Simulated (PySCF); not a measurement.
# C2H2BF (SMILES C#CBF), step by step

Aim: a saddle-point search (wB97X-D3(BJ)/3-21G), then the harmonic vibrations, then a reaction path (wB97X-D3(BJ)/3-21G), then a single-point energy (wB97X-D3(BJ)/3-21G), then a single-point energy (CCSD(T)/6-31+G*), then a single-point energy of C2H2BF. The job is set up through a Python script.

Program for the calculation: PySCF 2.14.0.

## 1. Starting point

C2H2BF has 6 atoms, charge 0, and is taken as a singlet. SMILES: `C#CBF`. The run starts from this shape.

Bond lengths: C1–C2 1.206 Å, C2–B3 1.520 Å, B3–F4 1.320 Å, C2–H5 1.279 Å, B3–H6 1.195 Å. Angles: C1–C2–B3 177.2°, C2–B3–F4 119.6°, C1–C2–H5 61.9°, B3–C2–H5 117.1°, C2–B3–H6 122.2°, F4–B3–H6 118.2°.

## 2. A saddle-point search at wB97X-D3(BJ)/3-21G (run 1)

Input file geometry.xyz:

```xyz
6
C2H2BF
C     -0.021100     0.988400    -1.258500
C      0.000900     0.222400    -0.327200
B      0.026000    -0.684600     0.891800
F      0.064900    -1.994400     0.729000
H     -1.081754     0.865540    -0.553567
H      0.011700    -0.254300     2.006400
```

Input file job.py:

```python
from pyscf import gto, dft
from pyscf.geomopt.geometric_solver import kernel as optimise

mol = gto.Mole()
mol.atom = 'geometry.xyz'
mol.cart = True
mol.basis = '3-21g'
mol.verbose = 3
mol.max_memory = 1860
mol.build()

myscf = dft.RKS(mol, xc='wb97x-d3bj')
converged, mol_eq = optimise(myscf, maxsteps=60, transition=True, hessian=True)
print('converged:', converged)
print(mol_eq.tostring())

myscf.reset(mol_eq)
mol = mol_eq
myscf.kernel()
e_tot = myscf.e_tot
print(f'total energy: {e_tot:.8f} hartree')
```

Run with:

```console
$ OMP_NUM_THREADS=1 python job.py
```

Standard output:

```text
converged SCF energy = -200.933778337988

WARN: DFTD3 does not support analytical Hessian, using finite difference

WARN: Mole.unit (angstrom) is changed to Bohr

[... 58 lines left out ...]
WARN: Mole.unit (angstrom) is changed to Bohr
[... 23 lines left out ...]
Zero-point vibrational energy:                                   18.1819 kcal/mol
[... 69 lines left out ...]
converged SCF energy = -200.940647947146
[... 119 lines left out ...]
converged SCF energy = -200.946345181316
[... 119 lines left out ...]
converged SCF energy = -200.951986693502
[... 119 lines left out ...]
converged SCF energy = -200.954037085121
[... 110 lines left out ...]
Converged! =D
[... 1 line left out ...]
converged: True
C          -0.26861633        0.68574436       -1.42891133
C          -0.19920602        0.07401196       -0.31438057
B          -0.09398366       -0.71714247        0.98071937
F           0.30658873       -2.00978683        0.96132180
H          -0.59536765        1.38039492       -0.43079069
H          -0.36087357       -0.21725165        2.02879032
converged SCF energy = -200.954053188019
total energy: -200.95405319 hartree
```

It took 3.4 min on 1 thread of Intel Xeon at 2.50GHz (Skylake/Cascade Lake), shared host; peak memory 0.61 GiB.

Step by step:

```tsv
step	energy from the first frame kept (eV)	largest force (eV/Å)
0	0.0000	6.3049
1	-0.0716	4.9444
2	-0.1398	3.3074
3	-0.1869	1.5684
4	-0.2113	0.3519
5	-0.2430	0.2611
6	-0.2741	0.2923
7	-0.3070	0.3283
8	-0.3420	0.3393
9	-0.3742	0.3340
10	-0.4078	0.3221
11	-0.4398	0.3007
12	-0.4693	0.2710
13	-0.4955	0.2327
14	-0.5174	0.1871
15	-0.5344	0.1355
16	-0.5457	0.0800
17	-0.5502	0.0393
18	-0.5513	0.0187
19	-0.5515	0.0098
20	-0.5517	0.0112
21	-0.5517	0.0076
22	-0.5517	0.0053
```

After the run. Bond lengths: C1–C2 1.273 Å, C2–B3 1.521 Å, B3–F4 1.353 Å, C1–H5 1.259 Å, B3–H6 1.191 Å. Angles: C1–C2–B3 177.2°, C2–B3–F4 120.3°, C2–C1–H5 65.5°, C2–B3–H6 121.0°, F4–B3–H6 118.7°.

## 3. Vibrational wavenumbers at wB97X-D3(BJ)/3-21G (run 2)

Input file mol.xyz:

```xyz
6
C2H2BF
C     -0.236849     1.323887    -1.599712
C     -0.167439     0.712155    -0.485182
B     -0.062217    -0.078999     0.809918
F      0.338356    -1.371644     0.790521
H     -0.563601     2.018538    -0.601592
H     -0.329107     0.420891     1.857989
```

Input file input.py:

```python
from pyscf import gto, dft, symm
from pyscf.hessian import thermo

molecule = gto.M(
    atom='mol.xyz',
    spin=0,
    max_memory=1860,
    charge=0,
    verbose=4,
    basis='3-21g',
    cart=True,
)

mf = dft.RKS(molecule, xc='wb97x-d3bj')
mf.kernel()

energy = mf.e_tot
print('E(%s) = %.9f' % ('WB97X-D3(BJ)', energy))
hess = mf.Hessian().kernel()
modes = thermo.harmonic_analysis(molecule, hess)
thermo.dump_normal_mode(molecule, modes)
symm.geom.TOLERANCE = 1e-3  # for the symmetry number
th = thermo.thermo(mf, modes['freq_au'], 800, 101325)
thermo.dump_thermo(molecule, th)
```

Run with:

```console
$ OMP_NUM_THREADS=1 python input.py
```

Standard output:

```text
PySCF version 2.14.0

[... 77 lines left out ...]
converged SCF energy = -200.954053187988
[... 4 lines left out ...]
WARN: DFTD3 does not support analytical Hessian, using finite difference
[... 1 line left out ...]
WARN: Mole.unit (angstrom) is changed to Bohr
[... 319 lines left out ...]
Gibbs free energy [Eh] -201.01263
```

Run time: 48 s. Hardware: 1 thread of Intel Xeon at 2.50GHz (Skylake/Cascade Lake), shared host; peak memory 0.6 GiB.

## 4. A reaction path at wB97X-D3(BJ)/3-21G (path step 0.2 bohr*amu^0.5) (run 3)

Input file mol.xyz:

```xyz
6
C2H2BF
C     -0.268616     0.685744    -1.428911
C     -0.199206     0.074012    -0.314381
B     -0.093984    -0.717142     0.980719
F      0.306589    -2.009787     0.961322
H     -0.595368     1.380395    -0.430791
H     -0.360874    -0.217252     2.028790
```

Input file calc.py:

```python
# C#CBF
import numpy
from pyscf import gto, dft
from pyscf.hessian import thermo

mol = gto.M(
    atom='mol.xyz',
    max_memory=1860,
    cart=True,
    spin=0,
    verbose=0,
    basis='3-21g',
)

ks = dft.RKS(mol, xc='wb97x-d3bj')
ks.kernel()
modes = thermo.harmonic_analysis(mol, ks.Hessian().kernel())
print('lowest modes (1/cm)', numpy.round(modes['freq_wavenumber'][:3], 1))
w = numpy.sqrt(mol.atom_mass_list(isotope_avg=True))[:, None]
mode = modes['norm_mode'][0] * w
mode /= numpy.linalg.norm(mode)
scanner = ks.nuc_grad_method().as_scanner()
x_ts, e_ts, ds = mol.atom_coords() * w, ks.e_tot, 0.2  # mass-weighted, bohr amu^1/2
path = []
for sign in (1, -1):
    x, e_old = x_ts + sign * ds * mode, e_ts
    for k in range(1, 13):
        e, g = scanner(mol.set_geom_(x / w, unit='bohr', inplace=False))
        if e > e_old:
            break
        path.append((sign * k * ds, e, x / w, g))
        d1 = -g / w / numpy.linalg.norm(g / w)
        g2 = scanner(mol.set_geom_((x + 0.5 * ds * d1) / w, unit='bohr', inplace=False))[1] / w  # midpoint rule
        x, e_old = x - ds * g2 / numpy.linalg.norm(g2), e
path.sort(key=lambda p: p[0])
print('s (bohr amu^1/2)   E - E(TS) (kcal/mol)')
for s, e, x, g in path:
    print('%7.2f %10.3f' % (s, (e - e_ts) * 627.5095))
for s, e, x, g in (path[0], path[-1]):
    print('end at s = %.2f' % s)
    print(mol.set_geom_(x, unit='bohr', inplace=False).tostring())
```

Run with:

```console
$ OMP_NUM_THREADS=1 python calc.py
```

Standard output:

```text
lowest modes (1/cm) [  0. +981.9j 231.9  +0.j  274.7  +0.j ]
s (bohr amu^1/2)   E - E(TS) (kcal/mol)
  -2.40    -44.677
  -2.20    -41.586
  -2.00    -37.658
  -1.80    -33.254
  -1.60    -28.494
  -1.40    -23.486
  -1.20    -18.387
  -1.00    -13.417
  -0.80     -8.855
  -0.60     -5.016
  -0.40     -2.184
  -0.20     -0.518
   0.20     -0.368
   0.40     -1.005
end at s = -2.40
C          -0.29573893        0.73483753       -1.32130031
C          -0.18066671        0.02173268       -0.33437058
B          -0.08924906       -0.72898039        0.96999389
F           0.30830912       -2.01899628        0.96995053
H          -0.58176163        1.71569385       -1.50296436
H          -0.36128578       -0.21004645        2.01024806
end at s = 0.40
C          -0.26417938        0.67714821       -1.44511981
C          -0.20574365        0.09274055       -0.30845230
B          -0.09395816       -0.71734919        0.98050379
F           0.30651233       -2.00942904        0.96038575
H          -0.57411350        1.26459328       -0.28651592
H          -0.35832103       -0.22516517        2.02770172
```

Run time: 4 min. Hardware: 1 thread of Intel Xeon at 2.50GHz (Skylake/Cascade Lake), shared host; peak memory 0.6 GiB.

The path in brief:

```tsv
step	energy from the first frame kept (eV)	largest force (eV/Å)
0	0.0000	2.2104
1	0.1340	1.9142
2	0.3043	2.0732
3	0.4953	2.2521
4	0.7017	2.3748
5	0.9189	2.4135
6	1.1400	2.3454
7	1.3556	2.1566
8	1.5534	1.8471
9	1.7198	1.4339
10	1.8426	0.9506
11	1.9149	0.4480
12	1.9214	0.3213
13	1.8938	0.5951
```

## 5. The energy at wB97X-D3(BJ)/3-21G (run 4)

Input file mol.xyz:

```xyz
6
C2H2BF
C     -0.021100     0.988400    -1.258500
C      0.000900     0.222400    -0.327200
B      0.026000    -0.684600     0.891800
F      0.064900    -1.994400     0.729000
H     -0.040400     1.658500    -2.087600
H      0.011700    -0.254300     2.006400
```

Input file job.py:

```python
from pyscf import gto, dft

mol = gto.Mole()
mol.atom = 'mol.xyz'
mol.basis = '3-21g'
mol.max_memory = 1860
mol.verbose = 4
mol.cart = True
mol.build()

ks = dft.RKS(mol)
ks.xc = 'wb97x-d3bj'
ks.kernel()

e_final = ks.e_tot
print('E = %.10f Eh' % e_final)
```

Run with:

```console
$ OMP_NUM_THREADS=1 python job.py
```

Standard output:

```text
PySCF version 2.14.0

[... 79 lines left out ...]
converged SCF energy = -201.046185656821
E = -201.0461856568 Eh
```

It took 7.2 s on 1 thread of Intel Xeon at 2.50GHz (Skylake/Cascade Lake), shared host; peak memory 0.23 GiB.

## 6. A single-point energy at CCSD(T)/6-31+G(d) (spherical functions) (run 5)

Input file run.py:

```python
from pyscf import gto, scf, cc

mol = gto.M(
    atom='''
C       -0.268616       0.685744      -1.428911
C       -0.199206       0.074012      -0.314381
B       -0.093984      -0.717142       0.980719
F        0.306589      -2.009787       0.961322
H       -0.595368       1.380395      -0.430791
H       -0.360874      -0.217252       2.028790
''',
    basis='6-31+g*',
    verbose=3,
    max_memory=1860,
    charge=0,
    spin=0,
)

hf = scf.RHF(mol)
hf.kernel()

mycc = cc.CCSD(hf)
mycc.kernel()
e_t = mycc.ccsd_t()
etot = mycc.e_tot + e_t
print('E(%s) = %.9f' % ('CCSD(T)', etot))
dip = hf.dip_moment()
pop, q = hf.mulliken_pop()
```

Run with:

```console
$ OMP_NUM_THREADS=1 python run.py
```

Standard output:

```text
converged SCF energy = -200.950214108559
E(CCSD) = -201.4671946668146  E_corr = -0.5169805582558717
CCSD(T) correction = -0.0192440632279609
E(CCSD(T)) = -201.486438730
Dipole moment(X, Y, Z, Debye): -0.55613,  0.97903,  2.33634
 ** Mulliken pop  **
pop of  0 C 1s            1.99836
pop of  0 C 2s            0.75031
pop of  0 C 3s            0.99575
pop of  0 C 4s            0.58211
pop of  0 C 2px           0.35372
pop of  0 C 2py           0.54476
pop of  0 C 2pz           0.71672
pop of  0 C 3px           0.22200
pop of  0 C 3py           0.21881
pop of  0 C 3pz           0.16894
pop of  0 C 4px          -0.00754
pop of  0 C 4py          -0.01315
pop of  0 C 4pz          -0.06373
pop of  0 C 3dxy          0.00219
pop of  0 C 3dyz          0.02021
pop of  0 C 3dz^2         0.01569
pop of  0 C 3dxz          0.01483
pop of  0 C 3dx2-y2       0.00108
pop of  1 C 1s            1.99804
pop of  1 C 2s            0.69938
pop of  1 C 3s            0.67540
pop of  1 C 4s           -0.25718
pop of  1 C 2px           0.64987
pop of  1 C 2py           0.49077
pop of  1 C 2pz           0.76641
pop of  1 C 3px           0.55759
pop of  1 C 3py           0.28233
pop of  1 C 3pz           0.11290
pop of  1 C 4px           0.07629
pop of  1 C 4py           0.00226
pop of  1 C 4pz          -0.11914
pop of  1 C 3dxy          0.00381
pop of  1 C 3dyz          0.00554
pop of  1 C 3dz^2         0.01188
pop of  1 C 3dxz          0.00235
pop of  1 C 3dx2-y2       0.00664
pop of  2 B 1s            1.99786
pop of  2 B 2s            0.55442
pop of  2 B 3s            0.23580
pop of  2 B 4s            0.00720
pop of  2 B 2px           0.15956
pop of  2 B 2py           0.44376
pop of  2 B 2pz           0.66027
pop of  2 B 3px           0.03753
pop of  2 B 3py           0.00267
pop of  2 B 3pz           0.09360
pop of  2 B 4px          -0.00581
pop of  2 B 4py           0.00958
pop of  2 B 4pz          -0.00158
pop of  2 B 3dxy          0.01890
pop of  2 B 3dyz          0.03814
pop of  2 B 3dz^2         0.02299
pop of  2 B 3dxz          0.00845
pop of  2 B 3dx2-y2       0.01939
pop of  3 F 1s            1.99787
pop of  3 F 2s            0.93009
pop of  3 F 3s            1.03042
pop of  3 F 4s           -0.00338
pop of  3 F 2px           1.10098
pop of  3 F 2py           1.02149
pop of  3 F 2pz           1.17759
pop of  3 F 3px           0.71894
pop of  3 F 3py           0.60549
pop of  3 F 3pz           0.72978
pop of  3 F 4px           0.05053
pop of  3 F 4py           0.03629
pop of  3 F 4pz           0.03182
pop of  3 F 3dxy          0.00407
pop of  3 F 3dyz          0.00281
pop of  3 F 3dz^2         0.00170
pop of  3 F 3dxz          0.00027
pop of  3 F 3dx2-y2       0.00436
pop of  4 H 1s            0.46032
pop of  4 H 2s            0.31101
pop of  5 H 1s            0.52046
pop of  5 H 2s            0.47813
 ** Mulliken atomic charges  **
charge of    0C =     -0.52106
charge of    1C =      0.03486
charge of    2B =      0.69725
charge of    3F =     -0.44114
charge of    4H =      0.22867
charge of    5H =      0.00141
```

Wall time 42 s (1 thread of Intel Xeon at 2.50GHz (Skylake/Cascade Lake), shared host); peak memory 0.39 GiB.

## 7. A single-point energy at CCSD(T)/6-31+G(d) (spherical functions) (run 6)

Input file run.py:

```python
from pyscf import gto, scf, cc

system = gto.Mole()
system.atom = '''
C       -0.021100       0.988400      -1.258500
C        0.000900       0.222400      -0.327200
B        0.026000      -0.684600       0.891800
F        0.064900      -1.994400       0.729000
H       -0.040400       1.658500      -2.087600
H        0.011700      -0.254300       2.006400
'''
system.charge = 0
system.max_memory = 1860
system.basis = '6-31+g*'
system.verbose = 3
system.build()

mf = scf.RHF(system)
mf.kernel()

mycc = cc.CCSD(mf)
mycc.kernel()
e_t = mycc.ccsd_t()
etot = mycc.e_tot + e_t
print(f'total energy: {etot:.8f} hartree')
mf.analyze()
```

Run with:

```console
$ OMP_NUM_THREADS=1 python run.py
```

Standard output:

```text
converged SCF energy = -201.02584074415
[... 7 lines left out ...]
MO #4   energy= -7.68489076250843  occ= 2
[... 8 lines left out ...]
MO #13  energy= -0.425381911522472 occ= 2
[... 8 lines left out ...]
MO #22  energy= 0.155364360869822  occ= 0
[... 8 lines left out ...]
MO #31  energy= 0.362946855149714  occ= 0
[... 8 lines left out ...]
MO #40  energy= 0.804907898039086  occ= 0
[... 8 lines left out ...]
MO #49  energy= 1.22152672909309   occ= 0
[... 8 lines left out ...]
MO #58  energy= 1.86293112724753   occ= 0
[... 8 lines left out ...]
MO #67  energy= 2.27652519623991   occ= 0
[... 8 lines left out ...]
MO #76  energy= 3.75200471701153   occ= 0
[... 7 lines left out ...]
Dipole moment(X, Y, Z, Debye): -0.05099,  1.72402, -0.63374
```

Run time: 41 s. Hardware: 1 thread of Intel Xeon at 2.50GHz (Skylake/Cascade Lake), shared host; peak memory 0.39 GiB.

## 8. Summary of results

```
                                                     quantity                  value
           run 1, wB97X-D3(BJ)/3-21G: total energy at the end          -200.95405 Eh
                     run 1, wB97X-D3(BJ)/3-21G: dipole moment                 2.20 D
                       run 1, wB97X-D3(BJ)/3-21G: HOMO energy              -11.12 eV
                       run 1, wB97X-D3(BJ)/3-21G: LUMO energy                0.26 eV
                     run 1, wB97X-D3(BJ)/3-21G: HOMO–LUMO gap               11.38 eV
                 run 1, wB97X-D3(BJ)/3-21G: dispersion energy          -17.46 kJ/mol
        run 2, wB97X-D3(BJ)/3-21G: lowest harmonic wavenumber  982i cm⁻¹ (imaginary)
       run 2, wB97X-D3(BJ)/3-21G: highest harmonic wavenumber              2758 cm⁻¹
        run 3, wB97X-D3(BJ)/3-21G: energy at the saddle point          -200.95405 Eh
                      run 4, wB97X-D3(BJ)/3-21G: total energy          -201.04619 Eh
                     run 4, wB97X-D3(BJ)/3-21G: dipole moment                 1.48 D
                       run 4, wB97X-D3(BJ)/3-21G: HOMO energy              -10.97 eV
                       run 4, wB97X-D3(BJ)/3-21G: LUMO energy                0.73 eV
                     run 4, wB97X-D3(BJ)/3-21G: HOMO–LUMO gap               11.70 eV
                 run 4, wB97X-D3(BJ)/3-21G: dispersion energy          -17.28 kJ/mol
                         run 5, CCSD(T)/6-31+G*: total energy          -201.48644 Eh
 run 5, CCSD(T)/6-31+G*: dipole moment (Hartree–Fock density)                 2.59 D
  run 5, CCSD(T)/6-31+G*: HOMO energy (Hartree–Fock orbitals)              -12.19 eV
  run 5, CCSD(T)/6-31+G*: LUMO energy (Hartree–Fock orbitals)                1.07 eV
run 5, CCSD(T)/6-31+G*: HOMO–LUMO gap (Hartree–Fock orbitals)               13.26 eV
                   run 5, CCSD(T)/6-31+G*: correlation energy             -536.2 mEh
                       run 5, CCSD(T)/6-31+G*: (T) correction             -19.24 mEh
                        run 5, CCSD(T)/6-31+G*: T1 diagnostic                  0.018
                         run 6, CCSD(T)/6-31+G*: total energy          -201.56216 Eh
 run 6, CCSD(T)/6-31+G*: dipole moment (Hartree–Fock density)                 1.84 D
  run 6, CCSD(T)/6-31+G*: HOMO energy (Hartree–Fock orbitals)              -11.37 eV
```

Mulliken charges (run 1, wB97X-D3(BJ)/3-21G) run from -0.48 on C2 to +0.65 on B3. 1 mode is imaginary (lowest 982i cm⁻¹): a first-order saddle point, unless the integration grid spoils the Hessian. Mulliken charges (run 2, wB97X-D3(BJ)/3-21G) run from -0.48 on C2 to +0.65 on B3; they depend strongly on the basis. Mulliken charges (run 4, wB97X-D3(BJ)/3-21G) run from -0.34 on C1 to +0.64 on B3; they depend strongly on the basis. The triples (run 5, CCSD(T)/6-31+G*) make up 3.6 % of the correlation energy. Mulliken charges (run 6, CCSD(T)/6-31+G*) of the mean-field density run from -0.62 on C2 to +0.63 on B3; in a basis this large or diffuse they mean little.
